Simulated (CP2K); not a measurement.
**GFN2-xTB run of CH7PSeSi (SMILES C[Se][SiH2]P)**

Aim: the vertical ionisation energy of CH7PSeSi at GFN2-xTB, from 2 runs. 

The results are computed with CP2K 2026.2.

1 further run of the same task is left out (it didn't finish).

## 1. Starting point

The species is CH7PSeSi (11 atoms), meant as a singlet with charge 0. SMILES: `C[Se][SiH2]P`. The shape comes from a force field and isn't a relaxed structure. This is one conformer, not always the lowest.

Bond lengths: C1–Se2 1.922 Å, Se2–Si3 2.299 Å, Si3–P4 2.285 Å, C1–H5 1.082 Å, C1–H6 1.170 Å, C1–H7 1.139 Å, Si3–H8 1.434 Å, Si3–H9 1.419 Å, P4–H10 1.486 Å, P4–H11 1.447 Å. Some angles: C1–Se2–Si3 92.0°, Se2–Si3–P4 107.2°, Se2–C1–H5 114.3°, Se2–C1–H6 109.4°, Se2–C1–H7 110.1°, Se2–Si3–H8 108.2°, Se2–Si3–H9 108.5°, P4–Si3–H8 108.2°, P4–Si3–H9 111.8°, Si3–P4–H10 89.3°.

## 2. Energy and forces at GFN2-xTB

Contents of mol.inp:

```
&GLOBAL
   PROJECT mol
   RUN_TYPE ENERGY_FORCE
   PRINT_LEVEL MEDIUM
&END

&FORCE_EVAL
   METHOD QUICKSTEP
   &DFT
      CHARGE 0
      MULTIPLICITY 1
      ! Quickstep
      &QS
         METHOD XTB
         EPS_DEFAULT 1.0E-10
         &XTB
            GFN_TYPE TBLITE
            &TBLITE
               METHOD GFN2
            &END
            CHECK_ATOMIC_CHARGES F
         &END
      &END
      &POISSON
         PERIODIC NONE
         POISSON_SOLVER ANALYTIC
      &END
      &SCF
         SCF_GUESS ATOMIC
         EPS_SCF 1.0E-06
         MAX_SCF 150
         ADDED_MOS 8
         &DIAGONALIZATION
            ALGORITHM STANDARD
         &END
         &MIXING
            METHOD DIRECT_P_MIXING
            ALPHA 0.4
         &END
         &SMEAR ON
            METHOD FERMI_DIRAC
            ELECTRONIC_TEMPERATURE [K] 300
         &END
      &END
      ! extra output
      &PRINT
         &MOMENTS
            PERIODIC F
            REFERENCE COM
            MAX_MOMENT 1
         &END
         &MO ON
            ENERGIES T
            OCCUPATION_NUMBERS T
            NDIGITS 6
            &EACH
               QS_SCF 0
            &END
            ADD_LAST NUMERIC
         &END
         &HIRSHFELD OFF
         &END
      &END
   &END
   ! atoms, cell and kinds
   &SUBSYS
      &CELL
         ABC [angstrom] 13.3 15.6 13.3
         PERIODIC NONE
      &END
      &COORD
         C      7.140000     9.615450     6.940100
         Se     6.667700     8.337150     8.295000
         Si     5.966000     6.812250     6.723400
         P      7.813600     6.146850     5.555000
         H      7.890700     9.267050     6.242400
         H      6.183600     9.907850     6.332100
         H      7.476300    10.591050     7.422100
         H      5.437100     5.671450     7.412200
         H      5.008000     7.437450     5.884600
         H      7.032200     5.008950     5.005000
         H      8.292000     5.368450     6.676800
      &END
   &END
   ! extra output
   &PRINT
      &FORCES ON
      &END
   &END
&END
```

The run is started by

```sh
$ OMP_NUM_THREADS=1 cp2k.psmp -i mol.inp > mol.out 2>&1
```

What it wrote:

```text
CP2K| version string:                                       CP2K version 2026.2
[...]
 GLOBAL| Method name                                                        CP2K
[...]
 GLOBAL| Run type                                                   ENERGY_FORCE
[...]
                             - Atoms:                                         11
[...]
                             - Spherical basis functions:                     38
[...]
 Number of electrons:                                                         26
[...]
  *** SCF run converged in    21 steps ***
[...]
  Fermi energy:                                                -0.26683236146645
[...]
 TB_DIPOLE| Moment [Debye]         -1.21137737      -0.37867799      -1.74501995
 TB_DIPOLE| Derivative [a.u.]       0.00000000       0.00000000       0.00000000
[...]
 ENERGY| Total FORCE_EVAL ( QS ) energy [hartree]            -13.131613544222848
 FORCES| Atomic forces [hartree/bohr]
 FORCES|   Atom     x               y               z               |f|
 FORCES|      1 -2.55314437E-02  4.56162906E-02 -1.38723006E-02   5.40845755E-02
 FORCES|      2 -2.59033605E-03 -5.08079850E-03 -6.81270997E-05   5.70341964E-03
 FORCES|      3  2.57964284E-02 -3.99921797E-03  6.03282860E-03   2.67926199E-02
 FORCES|      4 -1.64866028E-02 -2.75297081E-02  5.50566692E-03   3.25577221E-02
 FORCES|      5  2.30734999E-03 -3.47494314E-03  2.00123704E-03   4.62645042E-03
 FORCES|      6  2.87494853E-02 -1.12217912E-02  1.85535836E-02   3.60096787E-02
 FORCES|      7 -4.70523456E-03 -2.49549463E-02 -8.54737506E-03   2.67945181E-02
 FORCES|      8 -6.26285991E-03 -6.37199371E-03  7.19101496E-03   1.14689326E-02
 FORCES|      9 -1.25566757E-02  8.41556625E-03 -1.12502836E-02   1.88430555E-02
 FORCES|     10  1.68485760E-02  1.97313889E-02  9.01284921E-03   2.74669560E-02
 FORCES|     11 -5.56868695E-03  8.87015317E-03 -1.45590940E-02   1.79348016E-02
 FORCES| Sum    -1.32706346E-16  9.88792381E-17  2.77555756E-17
 FORCES| Total atomic force                                       1.67804797E-16
[...]
```

Wall time 0.53 s (1 thread of Arm Neoverse N1, shared host); peak memory 0.14 GiB.

## 3. The doublet cation

Contents of gas.inp:

```
&GLOBAL
 PROJECT_NAME gas
 RUN_TYPE ENERGY_FORCE
 PRINT_LEVEL MEDIUM
&END GLOBAL
&FORCE_EVAL
 METHOD QUICKSTEP
 &DFT
  CHARGE 1
  MULTIPLICITY 2
  UNRESTRICTED_KOHN_SHAM T
  &QS
   METHOD XTB
   EPS_DEFAULT 1.0E-10
   &XTB
    GFN_TYPE TBLITE
    &TBLITE
     METHOD GFN2
    &END TBLITE
    CHECK_ATOMIC_CHARGES F
   &END XTB
  &END QS
  &POISSON
   PERIODIC NONE
   POISSON_SOLVER ANALYTIC
  &END POISSON
  &SCF
   SCF_GUESS ATOMIC
   EPS_SCF 1.0E-06
   MAX_SCF 150
   ADDED_MOS 4
   &DIAGONALIZATION
    ALGORITHM STANDARD
   &END DIAGONALIZATION
   &MIXING
    METHOD DIRECT_P_MIXING
    ALPHA 0.4
   &END MIXING
  &END SCF
  &PRINT
   &MOMENTS
    PERIODIC F
    REFERENCE COM
    MAX_MOMENT 1
   &END MOMENTS
   &MO ON
    ENERGIES T
    OCCUPATION_NUMBERS T
    NDIGITS 6
    &EACH
     QS_SCF 0
    &END EACH
    ADD_LAST NUMERIC
   &END MO
   &HIRSHFELD OFF
   &END HIRSHFELD
  &END PRINT
 &END DFT
 &SUBSYS
  &CELL
   ABC 13.3 15.6 13.3
   PERIODIC NONE
  &END CELL
  &COORD
   C      7.140000     9.615450     6.940100
   Se     6.667700     8.337150     8.295000
   Si     5.966000     6.812250     6.723400
   P      7.813600     6.146850     5.555000
   H      7.890700     9.267050     6.242400
   H      6.183600     9.907850     6.332100
   H      7.476300    10.591050     7.422100
   H      5.437100     5.671450     7.412200
   H      5.008000     7.437450     5.884600
   H      7.032200     5.008950     5.005000
   H      8.292000     5.368450     6.676800
  &END COORD
 &END SUBSYS
 &PRINT
  &FORCES ON
  &END FORCES
 &END PRINT
&END FORCE_EVAL
```

The run is started by

```sh
$ OMP_NUM_THREADS=1 cp2k.psmp gas.inp > gas.out
```

What it wrote:

```text
CP2K| version string:                                       CP2K version 2026.2
[...]
 GLOBAL| Method name                                                        CP2K
[...]
 GLOBAL| Run type                                                   ENERGY_FORCE
[...]
                             - Atoms:                                         11
[...]
                             - Spherical basis functions:                     38
[...]
 Number of electrons:                                                         13
[...]
  *** SCF run converged in    26 steps ***
[...]
  Fermi energy:                                                -0.55487912737302
[...]
 TB_DIPOLE| Moment [Debye]         -0.60442857      -1.20171776      -2.87554839
 TB_DIPOLE| Derivative [a.u.]       0.00000000       0.00000000       0.00000000
[...]
 ENERGY| Total FORCE_EVAL ( QS ) energy [hartree]            -12.672136732422553
 FORCES| Atomic forces [hartree/bohr]
 FORCES|   Atom     x               y               z               |f|
 FORCES|      1 -2.79146487E-02  4.45573231E-02 -9.49809302E-03   5.34302950E-02
 FORCES|      2  3.13949899E-03  1.52454449E-03  1.44740286E-03   3.77831508E-03
 FORCES|      3  1.12899786E-02 -9.15045563E-03  1.22442739E-03   1.45840213E-02
 FORCES|      4 -1.28711486E-02 -2.76511066E-02  4.59227903E-03   3.08437869E-02
 FORCES|      5  2.36558699E-03 -2.83543602E-03  1.56164181E-03   4.00929225E-03
 FORCES|      6  2.96797338E-02 -1.11606924E-02  1.84292854E-02   3.66754170E-02
 FORCES|      7 -4.46344789E-03 -2.46791861E-02 -9.41307150E-03   2.67878798E-02
 FORCES|      8 -5.20766121E-03 -6.84057965E-03  8.41723805E-03   1.20317564E-02
 FORCES|      9 -1.10229177E-02  1.02995034E-02 -1.12087618E-02   1.87941699E-02
 FORCES|     10  1.64737400E-02  1.89156373E-02  7.18198676E-03   2.60915001E-02
 FORCES|     11 -1.46871436E-03  7.02044811E-03 -1.27343351E-02   1.46153037E-02
 FORCES| Sum    -8.89045781E-17 -1.04083409E-16  2.06432094E-16
 FORCES| Total atomic force                                       2.47692530E-16
[...]
```

It took 0.61 s on 1 thread of Arm Neoverse N1, shared host; peak memory 0.14 GiB.

## 4. Results

At GFN2-xTB:

```
                                                   quantity         value
                             singlet CH7PSeSi: total energy  -13.13161 Eh
singlet CH7PSeSi: dipole moment (from atomic charges alone)        2.16 D
                              singlet CH7PSeSi: HOMO energy     -10.05 eV
                              singlet CH7PSeSi: LUMO energy      -6.36 eV
                            singlet CH7PSeSi: HOMO–LUMO gap       3.69 eV
                 singlet CH7PSeSi: largest force on an atom    2.781 eV/Å
                               doublet cation: total energy  -12.67214 Eh
         doublet cation: HOMO energy (highest over α and β)     -15.27 eV
          doublet cation: LUMO energy (lowest over α and β)     -14.93 eV
                   doublet cation: largest force on an atom    2.747 eV/Å
         vertical ionisation energy (to the doublet cation)     12.503 eV
```

In words: The vertical ionisation energy comes to 12.50 eV (1206 kJ/mol). The largest force (singlet CH7PSeSi) is 2.78 eV/Å: the shape isn't a stationary point for this species at this level. No empirical shift is applied, and without it xTB methods put this difference several eV too high. The dipole (singlet CH7PSeSi) comes from point charges on the atoms alone, without atomic dipoles, so it is partial.
